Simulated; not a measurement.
# BP (ordered beta-tin type): the structure under pressure, part 3 of 4

The task, for BP (ordered beta-tin type): follow the structure under pressure.

DFT PBEsol, scalar-relativistic, plane waves, PAW. Earlier steps stand in the parts before.

## (4) Cell and atoms relaxed at 140 GPa

It takes the final geometry of step 3.

input.yaml

```yaml
crystal:
  lattice:
    - [-1.8234625503, 1.8234625503, 1.0839697633]
    - [1.8234625503, -1.8234625503, 1.0839697633]
    - [1.8234625503, 1.8234625503, -1.0839697633]
  atoms:
    - { symbol: B, position: [0.0, 0.0, 0.0] }
    - { symbol: P, position: [0.75, 0.25, 0.5] }
scf:
  occupations: { method: gaussian, width: 0.1 }
output:
  forces: true
  stress: true
  eigenvalues: true
hamiltonian:
  xc: pbesol
basis:
  ecutwfc: 560
kpoints:
  mp_grid: { grid: [16, 16, 16] }
relax:
  f_tol: 0.003
  max_steps: 60
  cell: { stress_tol: 0.02, p_target: 140 }
```

Command:

```sh
dft run input.yaml --threads 1 --pin off --max-ram 2867MiB --backend cpu --events-out ev --progress --plain --runs-dir out
```

The log of the run:

```text
Engine: dft, x86_64-unknown-linux-gnu
Pseudopotentials: kind: paw
Pseudopotential: B, paw, valence charge 3, recommended cutoff 420 eV (normal), B.paw
Pseudopotential: P, paw, valence charge 5, recommended cutoff 420 eV (normal), P.paw
Functional definition: PBEsol
  exchange = pbesol_x
  correlation = pbesol_c
Crystal: 2 atoms, lattice volume = 14.417 Å³
Basis set: ecut = 560 eV, 425 PW (Γ), exchange–correlation on 48×48×48 points (8 copies of the dense FFT grid, shifted against one another)
Bands: 8, of which v1, the nominal top of the filled ones, is band 4 counted from 1 (3 counted from 0)
Symmetry: 8 space group operations
Space group: I-4m2 (ITA 119), of the structure as read, at distance tolerance 2.4e-5 Å
k-points: 349 of 4096 (time reversal used)
Non-local potential: B, projectors of the file, l = 0: 2, l = 1: 2, l = 2: 1
Non-local potential: P, projectors of the file, l = 0: 2, l = 1: 2, l = 2: 2
PAW form: soft (Blöchl's): semilocal exchange-correlation on the pseudo side does not see the compensation charge
PAW frozen core: B, regenerated for the run's functional, and the local potential with it (the file was generated under x = pbe(κ = 0.804, μ = 0.2195149727645171), c = pbe(β = 0.06672455060314922))
PAW frozen core: P, regenerated for the run's functional, and the local potential with it (the file was generated under x = pbe(κ = 0.804, μ = 0.2195149727645171), c = pbe(β = 0.06672455060314922))
PAW one-centre angular grid: B, 110 points (default); XC on 64 Gauss nodes
PAW one-centre angular grid: P, 110 points (default); XC on 64 Gauss nodes
Initial density: superposition of atomic densities (neutral atoms: chi_scale 0, normalization atom), corrected by the library's trained network
Initial wavefunctions: pseudopotential atomic-orbital guess
Functional: x = pbesol(κ = 0.804, μ = 0.12345679012345678), c = pbesol(β = 0.046)
SCF iter   1: F=—  HF=-890.374182 eV  |F-HF|=—  |Δ(HF+E_count)|=         —  Δρ=1.26e-2  dr2=2.18e-2  ethr=1.77e-3  ⟨swp⟩=5.1  Hψ=22687  notcnv=0
preconditioner: auto → none  [metal: Δε(μ)=0.050 eV  Ē_g=15.647 eV  σ=0.100 eV  W_gap=0.27  n_scr=4 (ndim 8)  ℏωp=27.7 eV  f_vac=0.000  D(μ)=0.45/eV (n_scr^D=0)  sad-step TF]
SCF iter   2: F=—  HF=-890.367758 eV  |F-HF|=—  |Δ(HF+E_count)|=   6.42e-3  Δρ=6.68e-3  dr2=5.65e-3  ethr=2.73e-4  ⟨swp⟩=1.0  Hψ=5584  notcnv=0
SCF iter   3: F=—  HF=-890.365523 eV  |F-HF|=—  |Δ(HF+E_count)|=   2.23e-3  Δρ=4.36e-4  dr2=2.85e-5  ethr=7.06e-5  ⟨swp⟩=2.1  Hψ=3980  notcnv=0
SCF iter   4: F=—  HF=-890.365516 eV  |F-HF|=—  |Δ(HF+E_count)|=   7.64e-6  Δρ=9.22e-5  dr2=1.28e-6  ethr=3.56e-7  ⟨swp⟩=2.4  Hψ=3926  notcnv=0
iter 5 did not close the SCF: its close was put off for the readings that it lacked (scf_convergence_deferred on its scf_iter line)
SCF iter   5: F=-890.365515 eV  HF=-890.365515 eV  |F-HF|=4.41e-9  |Δ(HF+E_count)|=   3.98e-7  Δρ=9.48e-6  dr2=8.66e-9  ethr=1.60e-8  ⟨swp⟩=2.3  Hψ=3873  notcnv=0
SCF iter   6: F=-890.365515 eV  HF=-890.365515 eV  |F-HF|=1.48e-10  |Δ(HF+E_count)|=   1.60e-9  Δρ=1.40e-6  dr2=2.15e-10  ethr=1.08e-10  ⟨swp⟩=2.3  Hψ=9934  notcnv=0
SCF 1 converged in 6 iterations: F = -890.365515 eV  dr2 = 2.15e-10
relax step   1: F+E_penalty+E_count = -890.36551529 eV  Δ(F+E_penalty+E_count) = +0.000e0 eV  max|allowed force component| = 1.041e-16 eV/Å  Δτ_max = 0.0000 Å  P = +100.002 GPa  Ω = 14.417 Å³  (6 SCF iters, dr2 threshold 1.00e-7 eV, accepted)
Crystal: 2 atoms, lattice volume = 13.714 Å³
Basis set: ecut = 560 eV, 417 PW (Γ), exchange–correlation on 48×48×48 points (8 copies of the dense FFT grid, shifted against one another)
Initial density: handed on by an earlier stage of this run
Initial wavefunctions: those handed on with the density
iter 1 solved again at ethr=8.92e-5 eV; its pass at ethr=3.10e-3 eV (dr2=7.13e-3 eV) is discarded
SCF iter   1: F=—  HF=-889.869584 eV  |F-HF|=—  |Δ(HF+E_count)|=         —  Δρ=7.66e-3  dr2=7.08e-3  ethr=8.92e-5  ⟨swp⟩=1.0  Hψ=25526  notcnv=0
preconditioner: auto → none  [metal: Δε(μ)=0.012 eV  Ē_g=16.194 eV  σ=0.100 eV  W_gap=0.07  n_scr=4 (ndim 8)  ℏωp=28.4 eV  f_vac=0.000  D(μ)=0.54/eV (n_scr^D=4)]
SCF iter   2: F=—  HF=-889.866974 eV  |F-HF|=—  |Δ(HF+E_count)|=   2.61e-3  Δρ=2.27e-3  dr2=3.95e-4  ethr=8.85e-5  ⟨swp⟩=2.4  Hψ=3952  notcnv=0
SCF iter   3: F=—  HF=-889.866788 eV  |F-HF|=—  |Δ(HF+E_count)|=   1.86e-4  Δρ=8.04e-4  dr2=4.52e-5  ethr=4.94e-6  ⟨swp⟩=1.9  Hψ=3821  notcnv=0
SCF iter   4: F=—  HF=-889.866767 eV  |F-HF|=—  |Δ(HF+E_count)|=   2.18e-5  Δρ=8.29e-5  dr2=3.76e-7  ethr=5.64e-7  ⟨swp⟩=2.0  Hψ=4180  notcnv=0
SCF iter   5: F=-889.866766 eV  HF=-889.866766 eV  |F-HF|=5.98e-11  |Δ(HF+E_count)|=   1.40e-7  Δρ=2.34e-6  dr2=3.16e-10  ethr=2.50e-9  ⟨swp⟩=5.2  Hψ=14362  notcnv=0
SCF 2 converged in 5 iterations: F = -889.866766 eV  dr2 = 3.16e-10
relax step   2: F+E_penalty+E_count = -889.86676637 eV  Δ(F+E_penalty+E_count) = +4.987e-1 eV  max|allowed force component| = 2.151e-16 eV/Å  Δτ_max = 0.0000 Å  P = +128.216 GPa  Ω = 13.714 Å³  energy of the carried Pulay correction = +7.755e-5 eV  (5 SCF iters, dr2 threshold 2.00e-7 eV, accepted)
Crystal: 2 atoms, lattice volume = 13.442 Å³
Basis set: ecut = 560 eV, 393 PW (Γ), exchange–correlation on 48×48×48 points (8 copies of the dense FFT grid, shifted against one another)
iter 1 solved again at ethr=1.51e-5 eV; its pass at ethr=3.10e-3 eV (dr2=1.21e-3 eV) is discarded
SCF iter   1: F=—  HF=-889.639346 eV  |F-HF|=—  |Δ(HF+E_count)|=         —  Δρ=3.23e-3  dr2=1.22e-3  ethr=1.51e-5  ⟨swp⟩=1.0  Hψ=23576  notcnv=0
preconditioner: auto → none  [metal: Δε(μ)=0.004 eV  Ē_g=16.413 eV  σ=0.100 eV  W_gap=0.02  n_scr=4 (ndim 8)  ℏωp=28.6 eV  f_vac=0.000  D(μ)=0.53/eV (n_scr^D=4)]
SCF iter   2: F=—  HF=-889.638893 eV  |F-HF|=—  |Δ(HF+E_count)|=   4.53e-4  Δρ=9.65e-4  dr2=6.79e-5  ethr=1.51e-5  ⟨swp⟩=2.4  Hψ=3974  notcnv=0
SCF iter   3: F=—  HF=-889.638860 eV  |F-HF|=—  |Δ(HF+E_count)|=   3.29e-5  Δρ=3.35e-4  dr2=7.49e-6  ethr=8.49e-7  ⟨swp⟩=1.8  Hψ=3701  notcnv=0
SCF iter   4: F=-889.638856 eV  HF=-889.638856 eV  |F-HF|=2.84e-8  |Δ(HF+E_count)|=   3.77e-6  Δρ=3.43e-5  dr2=6.31e-8  ethr=2.50e-9  ⟨swp⟩=3.9  Hψ=15880  notcnv=0
SCF 3 converged in 4 iterations: F = -889.638856 eV  dr2 = 6.31e-8
relax step   3: F+E_penalty+E_count = -889.63885618 eV  Δ(F+E_penalty+E_count) = +2.279e-1 eV  max|allowed force component| = 2.220e-16 eV/Å  Δτ_max = 0.0000 Å  P = +140.837 GPa  Ω = 13.442 Å³  energy of the carried Pulay correction = +1.085e-4 eV  (4 SCF iters, dr2 threshold 2.00e-7 eV, accepted)
Crystal: 2 atoms, lattice volume = 13.461 Å³
iter 1 solved again at ethr=4.78e-8 eV; its pass at ethr=3.10e-3 eV (dr2=3.82e-6 eV) is discarded
SCF iter   1: F=—  HF=-889.655640 eV  |F-HF|=—  |Δ(HF+E_count)|=         —  Δρ=2.13e-4  dr2=4.17e-6  ethr=4.78e-8  ⟨swp⟩=2.7  Hψ=24252  notcnv=0
preconditioner: auto → none  [metal: Δε(μ)=0.006 eV  Ē_g=16.397 eV  σ=0.100 eV  W_gap=0.03  n_scr=4 (ndim 8)  ℏωp=28.6 eV  f_vac=0.000  D(μ)=0.54/eV (n_scr^D=4)]
SCF iter   2: F=—  HF=-889.655638 eV  |F-HF|=—  |Δ(HF+E_count)|=   1.54e-6  Δρ=7.97e-5  dr2=5.43e-7  ethr=4.78e-8  ⟨swp⟩=1.6  Hψ=3373  notcnv=0
SCF iter   3: F=-889.655638 eV  HF=-889.655638 eV  |F-HF|=1.24e-8  |Δ(HF+E_count)|=   2.47e-7  Δρ=1.11e-5  dr2=1.70e-8  ethr=2.50e-9  ⟨swp⟩=4.9  Hψ=13399  notcnv=0
SCF 4 converged in 3 iterations: F = -889.655638 eV  dr2 = 1.70e-8
relax step   4: F+E_penalty+E_count = -889.65563812 eV  Δ(F+E_penalty+E_count) = -1.678e-2 eV  max|allowed force component| = 1.110e-16 eV/Å  Δτ_max = 0.0000 Å  P = +139.961 GPa  Ω = 13.461 Å³  energy of the carried Pulay correction = +1.063e-4 eV  (3 SCF iters, dr2 threshold 2.00e-7 eV, accepted)
iter 1 solved again at ethr=3.16e-9 eV; its pass at ethr=3.10e-3 eV (dr2=2.53e-7 eV) is discarded
SCF iter   1: F=—  HF=-889.655450 eV  |F-HF|=—  |Δ(HF+E_count)|=         —  Δρ=5.23e-5  dr2=2.75e-7  ethr=3.16e-9  ⟨swp⟩=2.4  Hψ=24063  notcnv=0
preconditioner: auto → none  [metal: Δε(μ)=0.005 eV  Ē_g=16.397 eV  σ=0.100 eV  W_gap=0.03  n_scr=4 (ndim 8)  ℏωp=28.6 eV  f_vac=0.000  D(μ)=0.54/eV (n_scr^D=4)]
SCF iter   2: F=-889.655449 eV  HF=-889.655449 eV  |F-HF|=1.27e-8  |Δ(HF+E_count)|=   4.81e-8  Δρ=1.80e-5  dr2=2.67e-8  ethr=5.86e-10  ⟨swp⟩=2.9  Hψ=10033  notcnv=0
SCF 5 converged in 2 iterations: F = -889.655449 eV  dr2 = 2.67e-8
relax step   5: F+E_penalty+E_count = -889.65544947 eV  Δ(F+E_penalty+E_count) = +1.887e-4 eV  max|allowed force component| = 1.388e-16 eV/Å  Δτ_max = 0.0000 Å  P = +139.983 GPa  Ω = 13.461 Å³  energy of the carried Pulay correction = +1.063e-4 eV  (2 SCF iters, dr2 threshold 4.69e-8 eV, accepted)
iter 1 solved again at ethr=8.49e-10 eV; its pass at ethr=3.10e-3 eV (dr2=6.79e-8 eV) is discarded
SCF iter   1: F=—  HF=-889.655180 eV  |F-HF|=—  |Δ(HF+E_count)|=         —  Δρ=2.82e-5  dr2=6.96e-8  ethr=8.49e-10  ⟨swp⟩=1.0  Hψ=22628  notcnv=0
SCF iter   2: F=—  HF=-889.655180 eV  |F-HF|=—  |Δ(HF+E_count)|=   2.59e-8  Δρ=1.08e-5  dr2=9.10e-9  ethr=8.49e-10  ⟨swp⟩=1.0  Hψ=2801  notcnv=0
SCF iter   3: F=-889.655180 eV  HF=-889.655180 eV  |F-HF|=2.27e-10  |Δ(HF+E_count)|=   3.17e-9  Δρ=1.76e-6  dr2=3.39e-10  ethr=3.19e-11  ⟨swp⟩=4.0  Hψ=8404  notcnv=0
SCF 6 converged in 3 iterations: F = -889.655180 eV  dr2 = 3.39e-10
relax step   6: F+E_penalty+E_count = -889.65517958 eV  Δ(F+E_penalty+E_count) = +2.699e-4 eV  max|allowed force component| = 2.082e-16 eV/Å  Δτ_max = 0.0000 Å  P = +140.000 GPa  Ω = 13.461 Å³  energy of the carried Pulay correction = +1.063e-4 eV  (3 SCF iters, dr2 threshold 2.55e-9 eV, accepted)
Initial wavefunctions: pseudopotential atomic-orbital guess (no wavefunctions were taken with the density)
iter 1 solved again at ethr=4.12e-8 eV; its pass at ethr=3.10e-3 eV (dr2=3.29e-6 eV) is discarded
SCF iter   1: F=—  HF=-889.655068 eV  |F-HF|=—  |Δ(HF+E_count)|=         —  Δρ=4.59e-5  dr2=1.94e-8  ethr=4.12e-8  ⟨swp⟩=3.1  Hψ=31290  notcnv=0
SCF iter   2: F=—  HF=-889.655068 eV  |F-HF|=—  |Δ(HF+E_count)|=   1.46e-8  Δρ=2.31e-5  dr2=4.88e-9  ethr=2.42e-10  ⟨swp⟩=1.3  Hψ=2954  notcnv=0
SCF iter   3: F=—  HF=-889.655068 eV  |F-HF|=—  |Δ(HF+E_count)|=   1.51e-8  Δρ=6.47e-7  dr2=6.89e-11  ethr=6.10e-11  ⟨swp⟩=1.0  Hψ=2792  notcnv=0
SCF iter   4: F=-889.655068 eV  HF=-889.655068 eV  |F-HF|=2.27e-13  |Δ(HF+E_count)|=  2.48e-11  Δρ=8.15e-8  dr2=3.57e-13  ethr=1.00e-12  ⟨swp⟩=3.7  Hψ=11614  notcnv=0
SCF 7 converged in 4 iterations: F = -889.655068 eV  dr2 = 3.57e-13
relax step   7: F+E_penalty+E_count = -889.65506840 eV  Δ(F+E_penalty+E_count) = +1.112e-4 eV  max|allowed force component| = 2.498e-16 eV/Å  Δτ_max = 0.0000 Å  P = +140.002 GPa  Ω = 13.461 Å³  stress off target by 3.89e-3 GPa  SCF on the basis re-selected at this cell (its energy is not comparable with the rows above)  (4 SCF iters)
basis re-selected at this cell: Δ(F+E_penalty+E_count) = +1.112e-4 eV, ΔP = +0.002 GPa vs the last step (what re-selecting the basis moved, of the pressure what is left beyond the Pulay correction that the steps carried, after the strain that the cell walked since its last selection, with what the two solves' SCF thresholds leave and, on support functions, any second-order correction that the steps lacked; it is no measure of the basis error at this ecutwfc). This SCF's stress stands 3.89e-3 GPa from its target on what of the cell is left free (relax.cell.stress_tol is 2.00e-2 GPa) and its largest allowed force component is 2.50e-16 eV/Å (relax.f_tol is 3.00e-3 eV/Å): within both
SCF converged after 4 iterations
Free energy (F): -889.655068 eV
Harris-Foulkes:  -889.655068 eV  (|F-HF|=2.27e-13)
Internal energy: -889.652381 eV  (E = F + TS)
E sigma→0 (E₀):  -889.653725 eV
Entropy (-TS):   -0.002687 eV (-1.344 meV/atom)
Fermi energy:    19.337150 eV
--- Per-component energies (eV) ---
  E_band       = 83.998810
  E_kinetic    = 144.963505
  E_local      = 8.581335  (includes V_loc(G=0)·N_el)
  E_nonlocal   = 47.996058
  E_hartree    = 2.243929
  E_xc         = -102.447071
  E_vxc        = -111.014269  (∫ρ·V_xc dr)
  E_paw        = -630.384708  (= ΣΔE_a)
  E_vpaw       = -11.015677  (= ΣTr[D̂ρ^β])
  E_aug_tail   = -0.000001  (compensation charges beyond the density's cutoff)
  E_ewald      = -360.666235
  E_core_change = 0.060807  (= ΣΔE_core)
  E_smearing   = -0.002687  (= −TS)
  E_closure    = 0.000000  (closes the sum)
  Σ components = -889.655068   (vs F -889.655068, Δ=0.00e0)
--- Forces (eV/Å), atoms counted from 1 ---
  atom   1  B      0.00000000    -0.00000000     0.00000000
  atom   2  P     -0.00000000     0.00000000     0.00000000
  max |Σ_I F_I| component: 2.78e-17 eV/Å
--- Stress (GPa, compression-positive) ---
      140.003888       0.000000       0.000000
        0.000000     140.003888       0.000000
        0.000000       0.000000     139.998427
  P = ⅓ Tr σ = 140.0021 GPa (1400.021 kbar)
--- Band table (eV; the first three rows and the last of 349) ---
  k-point 0: bands = ["-2.6658", "14.9850", "14.9850", "20.8715", "20.9223", "29.2709", "32.8929", "32.8929"]
  k-point 1: bands = ["-2.5868", "14.1904", "15.0615", "20.9561", "21.7787", "29.0308", "31.9963", "32.8225"]
  k-point 2: bands = ["-2.3504", "12.5387", "15.2904", "21.1096", "23.6964", "28.2847", "31.0000", "32.5756"]
  k-point 348: bands = ["6.8180", "6.8180", "6.8588", "10.4140", "24.4744", "27.8143", "38.3349", "38.3349"]
--- Relaxed structure (6 steps of the walk, 6 accepted, 1 SCFs on fresh bases) ---
  F+E_penalty+E_count = -889.65506840 eV   max|allowed force component| = 2.498e-16 eV/Å   (the final SCF, on the basis selected at the relaxed cell)
  cell:  # Å, volume = 13.4607 Å³
    - [-1.7869659236615874, 1.7869659236615874, 1.0538444929342827]
    - [1.7869659236615874, -1.7869659236615874, 1.0538444929342827]
    - [1.7869659236615874, 1.7869659236615874, -1.0538444929342827]
  atoms:
    - { symbol: B, position: [8.251514509058508e-37, 1.4192604955580635e-34, 1.427512010067122e-34] }
    - { symbol: P, position: [0.75, 0.25000000000000006, 0.5] }
```

It took 70 s on 1 thread of Intel Xeon at 2.30GHz, shared host; peak memory 0.46 GiB.

Relaxation path:

```csv
step,energy from step 1 (eV/cell),largest force component (eV/Å),pressure (GPa),volume (Å³)
1,0.0000,0.0000,100.00,14.42
2,0.4987,0.0000,128.22,13.71
3,0.7267,0.0000,140.84,13.44
4,0.7099,0.0000,139.96,13.46
5,0.7101,0.0000,139.98,13.46
6,0.7103,0.0000,140.00,13.46
7,0.7104,0.0000,140.00,13.46
```

Step 1 is the start. Step 7 repeats the geometry before it on a plane-wave basis chosen anew for that cell, so its energy need not be comparable with the rows above.

Lengths and angles in the start's conventional setting:

«Before» is this run's own start.

|  | before | after | change |
| --- | --- | --- | --- |
| a (Å) | 3.647 | 3.574 | -2.0 % |
| b (Å) | 3.647 | 3.574 | -2.0 % |
| c (Å) | 2.168 | 2.108 | -2.8 % |
| volume (Å³/atom) | 7.21 | 6.73 | -6.6 % |
| shortest distance (Å) | 1.902 | 1.863 | -2.1 % |
| space group (0.01 Å) | I-4m2 | I-4m2 | same |

The run keeps the 8 symmetry operations of the start, so it could not have lowered the symmetry.

(Continued in part 4 of 4.)
